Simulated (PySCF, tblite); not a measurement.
**C3H9AsSi: geometry, infrared bands and NMR shifts**

What infrared bands and NMR shifts should C3H9AsSi (`C/C=C\[SiH2][AsH2]`) show?

Programs: tblite 0.8.0 and PySCF 2.14.0, with density-fitted response routines of our own. Each step states its level of theory. These are calculated values for one molecule in the gas phase, unless marked as measured. Atoms count from 0, in the outputs and in this text.

## 1. Starting geometry

14 atoms, charge 0, multiplicity 1; geometry from: force field or distance geometry start.

Bonds of the start (Å): C0–C1 1.47, C1–C2 1.36, C2–Si3 1.84, Si3–As4 2.32, C0–H5 1.12, C0–H6 1.12, C0–H7 1.13, C1–H8 1.08, C2–H9 1.08, Si3–H10 1.45, Si3–H11 1.47, As4–H12 1.56, As4–H13 1.57.

## 2. Relaxing the molecule with GFN2-xTB

Job settings and geometry (Å):

```
{"job": {"kind": "relax", "xc": "GFN2-xTB", "basis": "xTB"}, "charge": 0, "multiplicity": 1}
C     -1.506000     0.795500     0.633100
C     -1.626100    -0.563600     0.083100
C     -0.602000    -1.077300    -0.641900
Si     0.913700    -0.103200    -1.015800
As     2.176300     0.301700     0.884400
H     -2.270900     0.907400     1.440700
H     -0.497300     1.029400     1.048500
H     -1.742100     1.601400    -0.118900
H     -2.492000    -1.186700     0.274500
H     -0.776500    -2.086300    -0.999300
H      0.550800     1.173300    -1.600700
H      1.766400    -0.809700    -1.981000
H      3.458700     1.051700     0.414500
H      2.646300    -1.034000     1.556800
```

Command:

```
$ OMP_NUM_THREADS=1 python probes_run.py task.json out
```

One launch serves the whole session: the jobs run in the order shown.

Output:

```text
step      E/eV     max force
  0    -409.26016    2.187
  1    -409.44567    1.878
  2    -409.59133    1.185
  3    -409.77166    0.918
  4    -409.86687    0.804
  5    -409.91383    0.442
  6    -409.93957    0.383
  7    -409.95522    0.355
  8    -409.96895    0.360
  9    -409.97854    0.212
 10    -409.98322    0.182
 11    -409.98695    0.153
 12    -409.99201    0.246
 13    -409.99841    0.322
 14    -410.00550    0.313
 15    -410.01170    0.252
 16    -410.01578    0.161
 17    -410.01818    0.105
 18    -410.02023    0.126
 19    -410.02232    0.141
 20    -410.02432    0.157
 21    -410.02613    0.121
 22    -410.02773    0.098
 23    -410.02921    0.092
 24    -410.03059    0.108
 25    -410.03171    0.095
 26    -410.03250    0.078
 27    -410.03309    0.059
 28    -410.03353    0.045
 29    -410.03384    0.052
 30    -410.03409    0.055
 31    -410.03437    0.052
 32    -410.03475    0.064
 33    -410.03518    0.080
 34    -410.03554    0.064
 35    -410.03575    0.030
 36    -410.03588    0.028
 37    -410.03599    0.034
 38    -410.03610    0.035
 39    -410.03620    0.026
 40    -410.03628    0.025
 41    -410.03637    0.029
 42    -410.03648    0.037
 43    -410.03662    0.043
 44    -410.03674    0.034
 45    -410.03685    0.033
 46    -410.03696    0.034
 47    -410.03708    0.038
 48    -410.03721    0.033
 49    -410.03733    0.025
 50    -410.03744    0.025
 51    -410.03758    0.038
 52    -410.03781    0.062
 53    -410.03822    0.075
 54    -410.03875    0.065
 55    -410.03915    0.053
 56    -410.03945    0.050
 57    -410.03972    0.045
 58    -410.03998    0.047
 59    -410.04029    0.046
 60    -410.04069    0.064
 61    -410.04116    0.064
 62    -410.04172    0.064
 63    -410.04218    0.083
 64    -410.04273    0.049
 65    -410.04303    0.049
 66    -410.04338    0.060
 67    -410.04364    0.052
 68    -410.04383    0.034
 69    -410.04396    0.033
 70    -410.04409    0.031
 71    -410.04428    0.041
 72    -410.04452    0.052
 73    -410.04475    0.048
 74    -410.04504    0.044
 75    -410.04542    0.048
 76    -410.04573    0.053
 77    -410.04643    0.075
 78    -410.04721    0.089
 79    -410.04793    0.082
 80    -410.04837    0.059
 81    -410.04849    0.113
 82    -410.04884    0.049
 83    -410.04905    0.031
 84    -410.04936    0.030
 85    -410.04948    0.028
 86    -410.04959    0.037
 87    -410.04972    0.039
 88    -410.04997    0.049
 89    -410.05029    0.053
 90    -410.05064    0.035
 91    -410.05081    0.025
 92    -410.05089    0.026
 93    -410.05094    0.051
 94    -410.05106    0.043
 95    -410.05122    0.025
 96    -410.05134    0.018
 97    -410.05141    0.015
 98    -410.05149    0.018
 99    -410.05158    0.021
100    -410.05169    0.022
101    -410.05183    0.027
102    -410.05203    0.028
103    -410.05230    0.050
104    -410.05095    0.181
105    -410.05273    0.045
106    -410.05297    0.040
107    -410.05363    0.041
108    -410.05375    0.036
109    -410.05397    0.030
110    -410.05414    0.039
111    -410.05451    0.046
112    -410.05499    0.044
113    -410.05538    0.040
114    -410.05570    0.040
115    -410.05600    0.047
116    -410.05625    0.038
117    -410.05645    0.027
118    -410.05660    0.043
119    -410.05665    0.015
120    -410.05667    0.007
```

Hardware: 1 thread of Arm Neoverse N1, shared host.

The steps of the relaxation: (not every step is listed)

```
step  energy from step 0 (eV)  largest force (eV/Å)
   0                   0.0000                2.1867
   1                  -0.1855                1.8784
   2                  -0.3312                1.1849
   3                  -0.5115                0.9176
   4                  -0.6067                0.8038
   5                  -0.6537                0.4424
   6                  -0.6794                0.3828
   7                  -0.6951                0.3549
   8                  -0.7088                0.3600
  18                  -0.7601                0.1262
  28                  -0.7734                0.0446
  38                  -0.7759                0.0345
  48                  -0.7771                0.0328
  58                  -0.7798                0.0474
  68                  -0.7837                0.0339
  78                  -0.7871                0.0895
  88                  -0.7898                0.0489
  98                  -0.7913                0.0181
 108                  -0.7936                0.0364
 115                  -0.7958                0.0468
 116                  -0.7961                0.0385
 117                  -0.7963                0.0266
 118                  -0.7964                0.0428
 119                  -0.7965                0.0146
 120                  -0.7965                0.0073
```

Distances of close pairs at the start and the end, largest changes first:

```
   bond  before (Å)  after (Å)  change (Å)
As4–H13       1.568      1.499      -0.069
As4–H12       1.558      1.500      -0.058
 C2–Si3       1.840      1.887      +0.047
  C0–H7       1.127      1.090      -0.038
  C1–C2       1.356      1.327      -0.029
  C0–H5       1.118      1.091      -0.027
  C0–H6       1.116      1.089      -0.027
Si3–H10       1.450      1.477      +0.027
```

The final coordinates are the input of the step that follows.

## 3. Harmonic vibrations with GFN2-xTB

Job settings and geometry (Å):

```
{"job": {"kind": "ir", "xc": "GFN2-xTB", "basis": "xTB"}, "charge": 0, "multiplicity": 1}
C     -1.650166     0.840971     0.665573
C     -1.574119    -0.505234     0.028869
C     -0.539684    -0.979781    -0.652785
Si     1.095609    -0.088775    -0.955190
As     2.117240     0.429052     1.079222
H     -1.743737     0.736081     1.747571
H     -0.768283     1.439804     0.443040
H     -2.533734     1.371705     0.311996
H     -2.465823    -1.110696     0.163454
H     -0.627637    -1.979038    -1.061528
H      0.857906     1.157611    -1.710862
H      1.891460    -0.962048    -1.836439
H      3.448065     0.649895     0.423100
H      2.492227    -1.000020     1.331813
```

Output:

```text
mode    cm-1     km/mol
  1      36.6      0.33
  2      66.7      0.46
  3      86.1      0.38
  4     115.0      1.04
  5     205.7      0.84
  6     308.7      2.55
  7     372.0      5.40
  8     399.5     42.02
  9     499.2     12.73
 10     580.2     46.56
 11     627.5     35.71
 12     644.7    123.69
 13     678.4     37.69
 14     708.5    103.40
 15     748.4    219.66
 16     812.4    253.86
 17     942.5      0.09
 18     978.7      6.96
 19    1009.1    158.27
 20    1034.2      0.70
 21    1062.5      8.08
 22    1236.0      0.28
 23    1338.8      1.31
 24    1396.7     10.22
 25    1463.0      5.72
 26    1476.0     10.05
 27    1685.4     58.74
 28    1921.7    701.14
 29    1929.4    575.55
 30    2126.7    409.94
 31    2154.9    314.24
 32    2986.0     21.99
 33    2997.8     13.79
 34    3010.4     25.38
 35    3015.5     82.41
 36    3033.3     65.23
```

Hardware: 1 thread of Arm Neoverse N1, shared host.

Which atoms move in the most intense modes:

```
cm⁻¹  km/mol                         atoms
 645   123.7  H13 50 %, H11 28 %, H12 11 %
 748   219.7   C2 34 %, Si3 29 %, H11 10 %
 812   253.9            H10 48 %, H11 46 %
1009   158.3            H12 49 %, H13 49 %
1922   701.1                      H12 98 %
1929   575.5                      H13 98 %
2127   409.9                      H10 93 %
2155   314.2                      H11 93 %
```

## 4. Shielding tensors: PBE0/pcSseg-1

The job, as its differences from that of step 3:

```diff
@@ -1,2 +1,2 @@
-{"job": {"kind": "ir", "xc": "GFN2-xTB", "basis": "xTB"}, "charge": 0, "multiplicity": 1}
+{"job": {"kind": "nmr", "xc": "PBE0", "basis": "pcSseg-1"}, "charge": 0, "multiplicity": 1}
 C     -1.650166     0.840971     0.665573
```

Level: GIAO PBE0/pcSseg-1 NMR shielding, non-relativistic, gas phase.

Output:

```text
coarse grid: 51536 points
cycle   1  E = -2644.2341438093  dE = -5.678e-01  |g| = 7.366e-01  |ddm| = 3.359e+00
cycle   2  E = -2644.2308369685  dE =  3.307e-03  |g| = 5.725e-01  |ddm| = 6.824e-01
cycle   3  E = -2644.2750815070  dE = -4.424e-02  |g| = 1.143e-01  |ddm| = 4.986e-01
cycle   4  E = -2644.2778899567  dE = -2.808e-03  |g| = 4.162e-02  |ddm| = 1.464e-01
cycle   5  E = -2644.2783159214  dE = -4.260e-04  |g| = 1.146e-02  |ddm| = 4.434e-02
cycle   6  E = -2644.2783512511  dE = -3.533e-05  |g| = 1.837e-03  |ddm| = 1.173e-02
cycle   7  E = -2644.2783520631  dE = -8.120e-07  |g| = 5.243e-04  |ddm| = 2.281e-03
final grid: 106976 points
cycle   8  E = -2644.2783522690  dE = -5.616e-08  |g| = 5.615e-04  |ddm| = 2.397e-03
cycle   9  E = -2644.2783522584  dE =  1.053e-08  |g| = 6.246e-04  |ddm| = 1.074e-03
cycle  10  E = -2644.2783523440  dE = -8.559e-08  |g| = 2.523e-05  |ddm| = 5.152e-04
cycle  11  E = -2644.2783523442  dE = -1.728e-10  |g| = 7.567e-06  |ddm| = 4.317e-05
converged SCF energy = -2644.2783523442

GIAO shielding tensors (ppm)
atom      isotropic    diamagn.    paramagn.     s11        s22        s33       span
  0 C      162.100     250.291     -88.191    149.674    158.941    177.684     28.010
  1 C       28.920     254.960    -226.040    -99.405     27.513    158.653    258.058
  2 C       61.352     260.184    -198.832    -46.105     65.683    164.479    210.584
  3 Si     413.169     880.280    -467.111    379.939    414.918    444.650     64.711
  4 As    2004.597    2878.128    -873.531   1853.644   1975.570   2184.576    330.932
  5 H       29.680      29.749      -0.069     26.315     27.811     34.915      8.600
  6 H       29.419      32.058      -2.639     25.064     29.576     33.618      8.554
  7 H       29.704      28.744       0.960     26.087     27.026     35.999      9.913
  8 H       24.767      30.420      -5.653     22.685     24.161     27.456      4.771
  9 H       25.785      31.261      -5.476     23.712     26.142     27.501      3.788
 10 H       26.825      29.055      -2.229     23.476     24.893     32.107      8.631
 11 H       26.908      29.038      -2.130     22.743     24.970     33.012     10.268
 12 H       29.931      28.859       1.071     22.444     23.911     43.437     20.994
 13 H       30.022      29.690       0.332     22.618     24.699     42.747     20.129
```

Run time: 32 s. Hardware: 1 thread of Arm Neoverse N1, shared host; peak memory 0.69 GiB.

The references, computed at this level on geometries of the same kind, shield at (ppm): ¹H TMS 31.72, ¹³C TMS 186.9, ²⁹Si TMS 349.2, ⁷⁵As AsH3 1989. Their shielding less the atom's gives the shift. The references are single molecules in the gas phase. Shifts against hydride references such as AlH4− lie on their own scale. Atoms listed in one row are averaged.

```
     atoms                            environment  σ (ppm)  δ (ppm)
        C1                              alkene CH     28.9    158.0
        C2                              alkene CH     61.4    125.6
        C0                  allylic methyl carbon    162.1     24.8
        H8               hydrogen on an alkene CH    24.77     6.95
        H9               hydrogen on an alkene CH    25.79     5.93
  H10, H11  hydrogen on a silicon bonded to C, As    26.87     4.85
H5, H6, H7   hydrogen on an allylic methyl carbon    29.60     2.12
  H12, H13    hydrogen on an arsenic bonded to Si    29.98     1.74
       Si3           silicon bonded to C, As, 2 H    413.2    -64.0
       As4              arsenic bonded to Si, 2 H     2005      -16
```

Charges from the same density, by scheme (e):

```
atoms  Mulliken    IAO  Hirshfeld  ESP fit
   C0     -0.25  -0.42      -0.12    -0.39
   C1     -0.19  -0.10      -0.03     0.14
   C2     -0.43  -0.45      -0.16    -0.54
  Si3      0.56   0.53       0.26     0.50
  As4     -0.34  -0.05       0.04    -0.22
```

Mayer bond orders: C0–C1 1.07, C1–C2 1.94, C2–Si3 0.89, Si3–As4 0.94.

## 5. What came out

```
                                                              quantity                             value
                             strongest single infrared mode (GFN2-xTB)             1922 cm⁻¹, 701 km/mol
                                          zero-point energy (GFN2-xTB)                     62.5 kcal/mol
                                ¹³C shifts against TMS (PBE0/pcSseg-1)            158.0, 125.6, 24.8 ppm
¹H shifts against TMS (PBE0/pcSseg-1, means over atoms taken as alike)  6.95, 5.93, 4.85, 2.12, 1.74 ppm
                               ²⁹Si shifts against TMS (PBE0/pcSseg-1)                         -64.0 ppm
                              ⁷⁵As shifts against AsH3 (PBE0/pcSseg-1)                           -16 ppm
```

What this shows: Relaxing lowered the energy by 0.797 eV in 120 steps; the close pair that moved most is As4–H13, from 1.568 to 1.499 Å. No mode is imaginary among the 36: a minimum at this level. The strongest single mode, at 1922 cm⁻¹, moves mainly H12. Unscaled tight-binding wavenumbers are off by several per cent, some by more. Its intensities can rank the bands wrongly. At PBE0/pcSseg-1: The widest tensor belongs to As4: span 331 ppm, with a paramagnetic part of -874 ppm. Spin-orbit coupling is left out, which matters for shieldings and couplings at and beside the heavy atoms.
